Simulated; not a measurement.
# InAg2: a trial structure relaxed, part 3 of 4

Aim: relax InAg2 from this start, AlB2 type (P6/mmm, No. 191), and see where it ends.

DFT PBE, scalar-relativistic, plane waves, PAW. The steps go on from the part before.

## Step 5: Full relaxation (candidate A)

Contents of input.yaml:

```yaml
crystal:
  lattice:
    - [4.8734590854, 0.0, 0.0]
    - [-2.4367295427, 4.2205393723, 0.0]
    - [0.0, 0.0, 2.921249227]
  atoms:
    - { symbol: In, position: [0.0, 0.0, 0.0] }
    - { symbol: Ag, position: [0.3333333333, 0.6666666667, 0.5] }
    - { symbol: Ag, position: [0.6666666667, 0.3333333333, 0.5] }
basis:
  ecutwfc: 420
kpoints:
  mp_grid: { grid: [12, 12, 16] }
hamiltonian:
  xc: pbe
scf:
  occupations: { method: gaussian, width: 0.1 }
output:
  forces: true
  stress: true
  eigenvalues: true
  write_density: true
  write_potential: true
  elf: true
  volumetric_format: npy
relax:
  adjacent_minimum: "off"
  f_tol: 0.01
  max_steps: 80
  cell: { stress_tol: 0.05 }
```

Run with:

```sh
$ dft run input.yaml --threads 1 --pin off --max-ram 2560MiB --backend cpu --events-out ev --progress --plain --runs-dir out
```

What it wrote:

```text
Warning: RAYON_NUM_THREADS=1 ignored (pool sized by the plan → 1); use --threads N
Engine: dft, aarch64-unknown-linux-gnu
Pseudopotentials: kind: paw
Pseudopotential: In, paw, valence charge 13, recommended cutoff 420 eV (normal), In.paw
Pseudopotential: Ag, paw, valence charge 19, recommended cutoff 420 eV (normal), Ag.paw
Functional definition: PBE
  parameter kappa = 0.804
  parameter beta = 0.06672455060314922
  exchange = pbe_x(kappa = kappa, mu = beta*pi^2/3)
  correlation = pbe_c(beta = beta)
Crystal: 3 atoms, lattice volume = 60.086 Å³
Basis set: ecut = 420 eV, 1155 PW (Γ), exchange–correlation on 72×72×40 points (8 copies of the dense FFT grid, shifted against one another)
Bands: 31, of which v1, the nominal top of the filled ones, is band 26 counted from 1 (25 counted from 0)
Symmetry: 24 space group operations
Space group: P6/mmm (ITA 191), of the structure as read, at distance tolerance 3.9e-5 Å
k-points: 171 of 2304
Non-local potential: In, projectors of the file, l = 0: 2, l = 1: 2, l = 2: 2, l = 3: 2
Non-local potential: Ag, projectors of the file, l = 0: 3, l = 1: 2, l = 2: 2, l = 3: 1
PAW form: soft (Blöchl's): semilocal exchange-correlation on the pseudo side does not see the compensation charge
PAW one-centre angular grid: In, 590 points (default); XC on 64 Gauss nodes
PAW one-centre angular grid: Ag, 590 points (default); XC on 64 Gauss nodes
Initial density: superposition of atomic densities (neutral atoms: chi_scale 0, normalization atom), corrected by the library's trained network
Initial wavefunctions: pseudopotential atomic-orbital guess
Functional: x = pbe(κ = 0.804, μ = 0.2195149727645171), c = pbe(β = 0.06672455060314922)
SCF iter   1: F=—  HF=-20778.811101 eV  |F-HF|=—  |Δ(HF+E_count)|=         —  Δρ=1.46e-3  dr2=1.06e-3  ethr=1.77e-3  ⟨swp⟩=6.0  Hψ=19438  notcnv=0
preconditioner: auto → Kerker (q_TF=auto, 2.655 Å⁻¹)  [metal: Δε(μ)=0.054 eV  Ē_g=12.241 eV  σ=0.100 eV  W_gap=0.29  n_scr=26 (ndim 8)  ℏωp=28.3 eV  f_vac=0.000  D(μ)=1.01/eV (n_scr^D=6)]
SCF iter   2: F=—  HF=-20778.811760 eV  |F-HF|=—  |Δ(HF+E_count)|=   6.59e-4  Δρ=9.33e-4  dr2=4.06e-4  ethr=2.07e-6  ⟨swp⟩=2.4  Hψ=9734  notcnv=0
SCF iter   3: F=—  HF=-20778.811854 eV  |F-HF|=—  |Δ(HF+E_count)|=   9.41e-5  Δρ=2.27e-4  dr2=3.25e-5  ethr=7.96e-7  ⟨swp⟩=2.0  Hψ=7835  notcnv=0
SCF iter   4: F=—  HF=-20778.811841 eV  |F-HF|=—  |Δ(HF+E_count)|=   1.33e-5  Δρ=7.76e-5  dr2=3.59e-6  ethr=6.38e-8  ⟨swp⟩=2.0  Hψ=7387  notcnv=0
SCF iter   5: F=—  HF=-20778.811841 eV  |F-HF|=—  |Δ(HF+E_count)|=   2.63e-7  Δρ=2.42e-5  dr2=3.71e-7  ethr=7.05e-9  ⟨swp⟩=2.4  Hψ=8347  notcnv=0
SCF iter   6: F=-20778.811841 eV  HF=-20778.811841 eV  |F-HF|=1.26e-9  |Δ(HF+E_count)|=   1.91e-8  Δρ=4.85e-6  dr2=1.61e-8  ethr=1.96e-10  ⟨swp⟩=11.0  Hψ=35270  notcnv=0
SCF 1 converged in 6 iterations: F = -20778.811841 eV  dr2 = 1.61e-8
relax step   1: F+E_penalty+E_count = -20778.81184069 eV  Δ(F+E_penalty+E_count) = +0.000e0 eV  max|allowed force component| = 9.252e-18 eV/Å  Δτ_max = 0.0000 Å  P = +0.328 GPa  Ω = 60.086 Å³  (6 SCF iters, dr2 threshold 1.00e-7 eV, accepted)
Crystal: 3 atoms, lattice volume = 60.557 Å³
Basis set: ecut = 420 eV, 1179 PW (Γ), exchange–correlation on 72×72×40 points (8 copies of the dense FFT grid, shifted against one another)
Initial density: handed on by an earlier stage of this run
Initial wavefunctions: those handed on with the density
iter 1 solved again at ethr=1.50e-6 eV; its pass at ethr=3.10e-3 eV (dr2=7.66e-4 eV) is discarded
SCF iter   1: F=—  HF=-20778.822232 eV  |F-HF|=—  |Δ(HF+E_count)|=         —  Δρ=1.16e-3  dr2=7.66e-4  ethr=1.50e-6  ⟨swp⟩=1.7  Hψ=28284  notcnv=0
preconditioner: auto → Kerker (q_TF=auto, 2.651 Å⁻¹)  [metal: Δε(μ)=0.023 eV  Ē_g=12.192 eV  σ=0.100 eV  W_gap=0.13  n_scr=26 (ndim 8)  ℏωp=28.2 eV  f_vac=0.000  D(μ)=0.84/eV (n_scr^D=6)]
SCF iter   2: F=—  HF=-20778.822151 eV  |F-HF|=—  |Δ(HF+E_count)|=   8.11e-5  Δρ=6.43e-4  dr2=2.20e-4  ethr=1.50e-6  ⟨swp⟩=2.1  Hψ=7175  notcnv=0
SCF iter   3: F=—  HF=-20778.822111 eV  |F-HF|=—  |Δ(HF+E_count)|=   4.06e-5  Δρ=2.14e-4  dr2=3.53e-5  ethr=4.32e-7  ⟨swp⟩=1.3  Hψ=5353  notcnv=0
SCF iter   4: F=—  HF=-20778.822109 eV  |F-HF|=—  |Δ(HF+E_count)|=   1.63e-6  Δρ=5.34e-5  dr2=1.61e-6  ethr=6.92e-8  ⟨swp⟩=2.3  Hψ=7391  notcnv=0
SCF iter   5: F=-20778.822109 eV  HF=-20778.822109 eV  |F-HF|=6.60e-8  |Δ(HF+E_count)|=   3.03e-7  Δρ=1.24e-5  dr2=9.28e-8  ethr=5.88e-10  ⟨swp⟩=9.4  Hψ=36534  notcnv=0
SCF 2 converged in 5 iterations: F = -20778.822109 eV  dr2 = 9.28e-8
relax step   2: F+E_penalty+E_count = -20778.82210867 eV  Δ(F+E_penalty+E_count) = -1.027e-2 eV  max|allowed force component| = 4.626e-18 eV/Å  Δτ_max = 0.0000 Å  P = -0.153 GPa  Ω = 60.557 Å³  energy of the carried Pulay correction = -1.753e-4 eV  (5 SCF iters, dr2 threshold 3.00e-7 eV, accepted)
Crystal: 3 atoms, lattice volume = 60.147 Å³
Basis set: ecut = 420 eV, 1163 PW (Γ), exchange–correlation on 72×72×40 points (8 copies of the dense FFT grid, shifted against one another)
iter 1 solved again at ethr=1.21e-6 eV; its pass at ethr=3.10e-3 eV (dr2=6.17e-4 eV) is discarded
SCF iter   1: F=—  HF=-20778.823677 eV  |F-HF|=—  |Δ(HF+E_count)|=         —  Δρ=9.83e-4  dr2=4.58e-4  ethr=1.21e-6  ⟨swp⟩=2.0  Hψ=27609  notcnv=0
preconditioner: auto → Kerker (q_TF=auto, 2.654 Å⁻¹)  [metal: Δε(μ)=0.030 eV  Ē_g=12.216 eV  σ=0.100 eV  W_gap=0.17  n_scr=26 (ndim 8)  ℏωp=28.3 eV  f_vac=0.000  D(μ)=0.51/eV (n_scr^D=0)]
SCF iter   2: F=—  HF=-20778.823619 eV  |F-HF|=—  |Δ(HF+E_count)|=   5.79e-5  Δρ=5.30e-4  dr2=1.20e-4  ethr=8.98e-7  ⟨swp⟩=2.5  Hψ=7199  notcnv=0
SCF iter   3: F=—  HF=-20778.823569 eV  |F-HF|=—  |Δ(HF+E_count)|=   5.05e-5  Δρ=1.86e-4  dr2=2.08e-5  ethr=2.36e-7  ⟨swp⟩=1.0  Hψ=5301  notcnv=0
SCF iter   4: F=—  HF=-20778.823569 eV  |F-HF|=—  |Δ(HF+E_count)|=   8.12e-7  Δρ=3.96e-5  dr2=1.46e-6  ethr=4.07e-8  ⟨swp⟩=2.3  Hψ=7849  notcnv=0
SCF iter   5: F=-20778.823569 eV  HF=-20778.823569 eV  |F-HF|=2.14e-8  |Δ(HF+E_count)|=   3.82e-7  Δρ=1.06e-5  dr2=4.05e-8  ethr=5.88e-10  ⟨swp⟩=9.6  Hψ=36116  notcnv=0
SCF 3 converged in 5 iterations: F = -20778.823569 eV  dr2 = 4.05e-8
relax step   3: F+E_penalty+E_count = -20778.82356897 eV  Δ(F+E_penalty+E_count) = -1.460e-3 eV  max|allowed force component| = 7.710e-18 eV/Å  Δτ_max = 0.0000 Å  P = +0.384 GPa  Ω = 60.147 Å³  energy of the carried Pulay correction = -1.872e-5 eV  (5 SCF iters, dr2 threshold 3.00e-7 eV, accepted)
Crystal: 3 atoms, lattice volume = 60.486 Å³
iter 1 solved again at ethr=4.16e-7 eV; its pass at ethr=3.10e-3 eV (dr2=2.12e-4 eV) is discarded
SCF iter   1: F=—  HF=-20778.824335 eV  |F-HF|=—  |Δ(HF+E_count)|=         —  Δρ=5.74e-4  dr2=2.14e-4  ethr=4.16e-7  ⟨swp⟩=2.1  Hψ=27541  notcnv=0
preconditioner: auto → Kerker (q_TF=auto, 2.652 Å⁻¹)  [metal: Δε(μ)=0.017 eV  Ē_g=12.191 eV  σ=0.100 eV  W_gap=0.10  n_scr=26 (ndim 8)  ℏωp=28.2 eV  f_vac=0.000  D(μ)=0.63/eV (n_scr^D=0)]
SCF iter   2: F=—  HF=-20778.824244 eV  |F-HF|=—  |Δ(HF+E_count)|=   9.10e-5  Δρ=2.52e-4  dr2=3.19e-5  ethr=4.16e-7  ⟨swp⟩=2.0  Hψ=6739  notcnv=0
SCF iter   3: F=—  HF=-20778.824241 eV  |F-HF|=—  |Δ(HF+E_count)|=   3.38e-6  Δρ=1.11e-4  dr2=5.52e-6  ethr=6.25e-8  ⟨swp⟩=1.1  Hψ=5440  notcnv=0
SCF iter   4: F=-20778.824241 eV  HF=-20778.824241 eV  |F-HF|=6.36e-8  |Δ(HF+E_count)|=   5.21e-7  Δρ=1.96e-5  dr2=2.33e-7  ethr=5.88e-10  ⟨swp⟩=6.6  Hψ=35241  notcnv=0
SCF 4 converged in 4 iterations: F = -20778.824241 eV  dr2 = 2.33e-7
relax step   4: F+E_penalty+E_count = -20778.82424137 eV  Δ(F+E_penalty+E_count) = -6.724e-4 eV  max|allowed force component| = 1.118e-17 eV/Å  Δτ_max = 0.0000 Å  P = -0.038 GPa  Ω = 60.486 Å³  energy of the carried Pulay correction = -1.471e-4 eV  (4 SCF iters, dr2 threshold 3.00e-7 eV, accepted)
Crystal: 3 atoms, lattice volume = 60.456 Å³
iter 1 solved again at ethr=9.10e-9 eV; its pass at ethr=3.10e-3 eV (dr2=4.64e-6 eV) is discarded
SCF iter   1: F=—  HF=-20778.824317 eV  |F-HF|=—  |Δ(HF+E_count)|=         —  Δρ=6.63e-5  dr2=2.30e-6  ethr=9.10e-9  ⟨swp⟩=2.4  Hψ=23976  notcnv=0
preconditioner: auto → Kerker (q_TF=auto, 2.652 Å⁻¹)  [metal: Δε(μ)=0.014 eV  Ē_g=12.190 eV  σ=0.100 eV  W_gap=0.08  n_scr=26 (ndim 8)  ℏωp=28.3 eV  f_vac=0.000  D(μ)=0.61/eV (n_scr^D=0)]
SCF iter   2: F=—  HF=-20778.824270 eV  |F-HF|=—  |Δ(HF+E_count)|=   4.64e-5  Δρ=2.84e-5  dr2=2.74e-7  ethr=4.51e-9  ⟨swp⟩=2.0  Hψ=7049  notcnv=0
SCF iter   3: F=—  HF=-20778.824270 eV  |F-HF|=—  |Δ(HF+E_count)|=   4.71e-8  Δρ=1.08e-5  dr2=4.14e-8  ethr=5.38e-10  ⟨swp⟩=2.1  Hψ=7725  notcnv=0
SCF iter   4: F=-20778.824270 eV  HF=-20778.824270 eV  |F-HF|=1.32e-9  |Δ(HF+E_count)|=   2.97e-9  Δρ=2.34e-6  dr2=3.30e-9  ethr=2.48e-11  ⟨swp⟩=7.4  Hψ=29035  notcnv=0
SCF 5 converged in 4 iterations: F = -20778.824270 eV  dr2 = 3.30e-9
relax step   5: F+E_penalty+E_count = -20778.82427029 eV  Δ(F+E_penalty+E_count) = -2.892e-5 eV  max|allowed force component| = 8.866e-18 eV/Å  Δτ_max = 0.0000 Å  P = +0.000 GPa  Ω = 60.456 Å³  energy of the carried Pulay correction = -1.357e-4 eV  (4 SCF iters, dr2 threshold 1.26e-8 eV, accepted)
Basis set: ecut = 420 eV, 1163 PW (Γ), exchange–correlation on 72×72×48 points (8 copies of the dense FFT grid, shifted against one another)
Initial wavefunctions: pseudopotential atomic-orbital guess (no wavefunctions were taken with the density)
iter 1 solved again at ethr=3.78e-9 eV; its pass at ethr=3.10e-3 eV (dr2=1.93e-6 eV) is discarded
SCF iter   1: F=—  HF=-20778.824347 eV  |F-HF|=—  |Δ(HF+E_count)|=         —  Δρ=6.14e-5  dr2=3.38e-7  ethr=3.78e-9  ⟨swp⟩=4.2  Hψ=36635  notcnv=0
SCF iter   2: F=—  HF=-20778.824351 eV  |F-HF|=—  |Δ(HF+E_count)|=   3.12e-6  Δρ=3.19e-5  dr2=8.95e-8  ethr=6.63e-10  ⟨swp⟩=1.6  Hψ=7690  notcnv=0
SCF iter   3: F=—  HF=-20778.824351 eV  |F-HF|=—  |Δ(HF+E_count)|=   5.54e-7  Δρ=1.63e-6  dr2=5.00e-10  ethr=1.75e-10  ⟨swp⟩=2.0  Hψ=8822  notcnv=0
SCF iter   4: F=—  HF=-20778.824351 eV  |F-HF|=—  |Δ(HF+E_count)|=  6.55e-10  Δρ=4.97e-7  dr2=6.46e-11  ethr=1.00e-12  ⟨swp⟩=6.5  Hψ=26182  notcnv=0
SCF iter   5: F=-20778.824351 eV  HF=-20778.824351 eV  |F-HF|=3.64e-12  |Δ(HF+E_count)|=  7.28e-11  Δρ=1.47e-7  dr2=8.49e-12  ethr=1.00e-12  ⟨swp⟩=5.5  Hψ=21737  notcnv=0
SCF 6 converged in 5 iterations: F = -20778.824351 eV  dr2 = 8.49e-12
relax step   6: F+E_penalty+E_count = -20778.82435107 eV  Δ(F+E_penalty+E_count) = -8.078e-5 eV  max|allowed force component| = 1.079e-17 eV/Å  Δτ_max = 0.0000 Å  P = -0.003 GPa  Ω = 60.456 Å³  stress off target by 9.24e-3 GPa  SCF on the basis re-selected at this cell (its energy is not comparable with the rows above)  (5 SCF iters)
basis re-selected at this cell: Δ(F+E_penalty+E_count) = -8.078e-5 eV, ΔP = -0.004 GPa vs the last step (what re-selecting the basis moved, of the pressure what is left beyond the Pulay correction that the steps carried, after the strain that the cell walked since its last selection, with what the two solves' SCF thresholds leave and, on support functions, any second-order correction that the steps lacked; it is no measure of the basis error at this ecutwfc). The dense FFT grid was sized anew with the basis: this SCF ran on 36×36×24 points, the steps before it on 36×36×20, so part of this shift can come from that change (see relax.cell in the input reference). This SCF's stress stands 9.24e-3 GPa from its target on what of the cell is left free (relax.cell.stress_tol is 5.00e-2 GPa) and its largest allowed force component is 1.08e-17 eV/Å (relax.f_tol is 1.00e-2 eV/Å): within both
SCF converged after 5 iterations
Free energy (F): -20778.824351 eV
Harris-Foulkes:  -20778.824351 eV  (|F-HF|=3.64e-12)
Internal energy: -20778.821295 eV  (E = F + TS)
E sigma→0 (E₀):  -20778.822823 eV
Entropy (-TS):   -0.003056 eV (-1.019 meV/atom)
Fermi energy:    14.361193 eV
--- Per-component energies (eV) ---
  E_band       = -563.073377
  E_kinetic    = 1296.535057
  E_local      = -6052.343228  (includes V_loc(G=0)·N_el)
  E_nonlocal   = 526.964004
  E_hartree    = 2680.286586
  E_xc         = -584.688023
  E_vxc        = -568.601122  (∫ρ·V_xc dr)
  E_paw        = -11958.782468  (= ΣΔE_a)
  E_vpaw       = -1126.201924  (= ΣTr[D̂ρ^β])
  E_aug_tail   = 0.000650  (compensation charges beyond the density's cutoff)
  E_ewald      = -6686.793874
  E_smearing   = -0.003056  (= −TS)
  E_closure    = 0.000000  (closes the sum)
  Σ components = -20778.824351   (vs F -20778.824351, Δ=0.00e0)
--- Forces (eV/Å), atoms counted from 1 ---
  atom   1  In    -0.00000000     0.00000000     0.00000000
  atom   2  Ag     0.00000000     0.00000000    -0.00000000
  atom   3  Ag    -0.00000000    -0.00000000     0.00000000
  max |Σ_I F_I| component: 2.31e-18 eV/Å
--- Stress (GPa, compression-positive) ---
        0.000003       0.000000       0.000000
        0.000000       0.000003       0.000000
        0.000000       0.000000      -0.009238
  P = ⅓ Tr σ = -0.0031 GPa (-0.031 kbar)
--- Band table (eV; the first three rows and the last of 171) ---
  k-point 0: bands = ["-77.8458", "-77.8310", "-41.3777", "-41.3777", "-41.2882", "-41.2882", "-41.2754", "-41.2591", "-0.6874", "-0.2854", "-0.2854", "-0.1467", "-0.1467", "5.4200", "8.6475", "9.1426", "9.1426", "9.3023", "9.4004", "9.4004", "9.9670", "9.9670", "10.5973", "10.5973", "14.8614", "16.1740", "16.1740", "16.8801", "16.8801", "18.2709", "22.2862"]
  k-point 1: bands = ["-77.8457", "-77.8309", "-41.3775", "-41.3775", "-41.2881", "-41.2881", "-41.2774", "-41.2611", "-0.6617", "-0.2842", "-0.2842", "-0.1590", "-0.1590", "5.4876", "8.6898", "9.1626", "9.1626", "9.3653", "9.4003", "9.4003", "9.9281", "9.9281", "10.5702", "10.5702", "14.9060", "16.2387", "16.2387", "16.9775", "16.9775", "18.3016", "21.5589"]
  k-point 2: bands = ["-77.8453", "-77.8306", "-41.3770", "-41.3770", "-41.2876", "-41.2876", "-41.2833", "-41.2668", "-0.5882", "-0.2808", "-0.2808", "-0.1937", "-0.1937", "5.6892", "8.8118", "9.2193", "9.2193", "9.3964", "9.3964", "9.5482", "9.8251", "9.8251", "10.4939", "10.4939", "15.0438", "16.4298", "16.4298", "17.2581", "17.2581", "18.3955", "20.0725"]
  k-point 170: bands = ["-77.8353", "-77.8353", "-41.3816", "-41.3286", "-41.3286", "-41.3205", "-41.3205", "-41.2754", "-0.4576", "-0.4576", "-0.2360", "-0.2360", "0.0040", "8.0899", "8.5469", "9.0667", "9.0667", "9.2946", "9.2946", "10.1545", "10.7632", "10.7632", "10.9725", "12.5069", "13.4281", "15.0396", "15.0396", "15.5966", "15.5966", "22.4919", "22.4919"]
--- Relaxed structure (5 steps of the walk, 5 accepted, 1 SCFs on fresh bases) ---
  F+E_penalty+E_count = -20778.82435107 eV   max|allowed force component| = 1.079e-17 eV/Å   (the final SCF, on the basis selected at the relaxed cell)
  cell:  # Å, volume = 60.4558 Å³
    - [4.8222539610352735, -3.844170728868804e-33, 0.0]
    - [-2.4111269805176367, 4.176194433756681, 0.0]
    - [0.0, 0.0, 3.0019781992940637]
  atoms:
    - { symbol: In, position: [-3.8463884178657094e-35, 0.0, 0.0] }
    - { symbol: Ag, position: [0.3333333333333333, 0.6666666666666666, 0.5] }
    - { symbol: Ag, position: [0.6666666666666666, 0.3333333333333333, 0.5] }
```

Run time: 93 s. Hardware: 1 thread of Arm Neoverse V2, shared host; peak memory 0.52 GiB.

Step by step:

| step | energy from step 1 (eV/cell) | largest force component (eV/Å) | pressure (GPa) | volume (Å³) |
| --- | --- | --- | --- | --- |
| 1 | 0.0000 | 0.0000 | 0.33 | 60.09 |
| 2 | -0.0103 | 0.0000 | -0.15 | 60.56 |
| 3 | -0.0117 | 0.0000 | 0.38 | 60.15 |
| 4 | -0.0124 | 0.0000 | -0.04 | 60.49 |
| 5 | -0.0124 | 0.0000 | 0.00 | 60.46 |
| 6 | -0.0125 | 0.0000 | 0.00 | 60.46 |

Step 1 is the start. Step 6 repeats the geometry before it on a plane-wave basis chosen anew for that cell, so its energy need not be comparable with the rows above.

|  | before | after | change |
| --- | --- | --- | --- |
| a (Å) | 4.873 | 4.822 | -1.1 % |
| b (Å) | 4.873 | 4.822 | -1.1 % |
| c (Å) | 2.921 | 3.002 | +2.8 % |
| volume (Å³/atom) | 20.03 | 20.15 | +0.6 % |
| shortest distance (Å) | 2.814 | 2.784 | -1.1 % |
| space group (0.01 Å) | P6/mmm | P6/mmm | same |

Forces and stress were held to the start's 24 operations: a distortion of lower symmetry was not tested.

Density in a lattice plane of the grid's cell (edges 4.82 and 4.82 Å, at 0.500 of the third edge), which holds Ag.

Ten even steps from ' ' (0.13 e/Å³) to '@' (19.56 e/Å³):
```
                                                
                                                
                  ......                        
              ..::----::..                      
            ..--++**++--..                      
          ..==##@@@@**--..                      
        ..--**@@@@%%++::                        
        ..==**####++::..                        
        ..--====--::                            
          ........              ........        
                              ::--====--..      
                          ..::++####**==..      
                          ::++%%@@@@**--..      
                        ..--**@@@@##==..        
                        ..--++**++--..          
                        ..::----::..            
                          ......                
                                                
                                                
                                                
```
Columns run along the first of these edges and rows up along the second, over one cell in 24 and 20 even steps from the bottom left corner. Atoms in the plane (fractional): Ag at (0.33, 0.67), Ag at (0.67, 0.33).

ELF in the same plane.

Values, 12 rows by 12 columns:
```
0.31 0.30 0.25 0.19 0.19 0.22 0.22 0.18 0.19 0.25 0.30 0.31
0.29 0.25 0.19 0.23 0.41 0.49 0.40 0.23 0.18 0.25 0.29 0.30
0.25 0.19 0.23 0.49 0.68 0.67 0.48 0.23 0.19 0.24 0.25 0.25
0.19 0.19 0.41 0.68 0.85 0.68 0.41 0.19 0.19 0.19 0.18 0.19
0.18 0.22 0.49 0.67 0.68 0.48 0.24 0.18 0.19 0.23 0.23 0.18
0.17 0.22 0.40 0.48 0.41 0.24 0.17 0.24 0.41 0.48 0.40 0.22
0.18 0.18 0.23 0.23 0.19 0.18 0.24 0.48 0.68 0.67 0.49 0.22
0.19 0.19 0.18 0.19 0.19 0.19 0.41 0.68 0.85 0.68 0.41 0.19
0.25 0.25 0.25 0.24 0.19 0.23 0.48 0.67 0.68 0.49 0.23 0.19
0.29 0.30 0.29 0.25 0.18 0.23 0.40 0.49 0.41 0.23 0.19 0.25
0.31 0.31 0.30 0.25 0.19 0.18 0.22 0.22 0.19 0.19 0.25 0.30
0.30 0.31 0.29 0.25 0.19 0.18 0.17 0.18 0.19 0.25 0.29 0.31
```
Columns run along the first of these edges and rows up along the second, over one cell in 12 and 12 even steps from the bottom left corner. Atoms in the plane (fractional): Ag at (0.33, 0.67), Ag at (0.67, 0.33).

Both are smooth fields of the valence electrons: close to the nuclei they are not physical.

## Step 6: Stability test: the unmoved cell on a coarse mesh (candidate A)

Contents of input.yaml:

```yaml
crystal:
  lattice:
    - [0.0, 0.0, 3.0019781993]
    - [4.822253961, 0.0, 0.0]
    - [0.0, 8.3523888675, 0.0]
  atoms:
    - { symbol: In, position: [0.0, 0.0, 0.0] }
    - { symbol: In, position: [0.0, 0.5, 0.5] }
    - { symbol: Ag, position: [0.5, 0.0, 0.3333333333] }
    - { symbol: Ag, position: [0.5, 0.5, 0.8333333333] }
    - { symbol: Ag, position: [0.5, 0.5, 0.1666666667] }
    - { symbol: Ag, position: [0.5, 0.0, 0.6666666667] }
basis:
  ecutwfc: 420
kpoints:
  mp_grid: { grid: [8, 6, 4] }
hamiltonian:
  xc: pbe
scf:
  occupations: { method: gaussian, width: 0.1 }
output:
  forces: true
  stress: true
  eigenvalues: true
```

Run with:

```sh
$ dft run input.yaml --threads 1 --pin off --max-ram 2560MiB --backend cpu --events-out ev --progress --plain --runs-dir out
```

What it wrote, shortened:

```text
Warning: RAYON_NUM_THREADS=1 ignored (pool sized by the plan → 1); use --threads N
[...]
[... 4 set-up lines as earlier in the session ...]
[...]
Crystal: 6 atoms, lattice volume = 120.912 Å³
[...]
  atom   3  Ag    -0.00000000    -0.00024117     0.00000000
  atom   4  Ag    -0.00000000    -0.00024117     0.00000000
  atom   5  Ag     0.00000000     0.00024117     0.00000000
  atom   6  Ag     0.00000000     0.00024117     0.00000000
[...]
--- Stress (GPa, compression-positive) ---
       -0.044877       0.000000       0.000000
        0.000000       0.611493       0.000000
        0.000000       0.000000      -1.761627
  P = ⅓ Tr σ = -0.3983 GPa (-3.983 kbar)
--- Band table (eV; the first three rows and the last of 60) ---
[...]
```

Run time: 21 s. Hardware: 1 thread of Arm Neoverse V2, shared host; peak memory 0.57 GiB.

The cell is 2 times the relaxed one, so that distortions of longer period can show.

(Continued in part 4 of 4.)
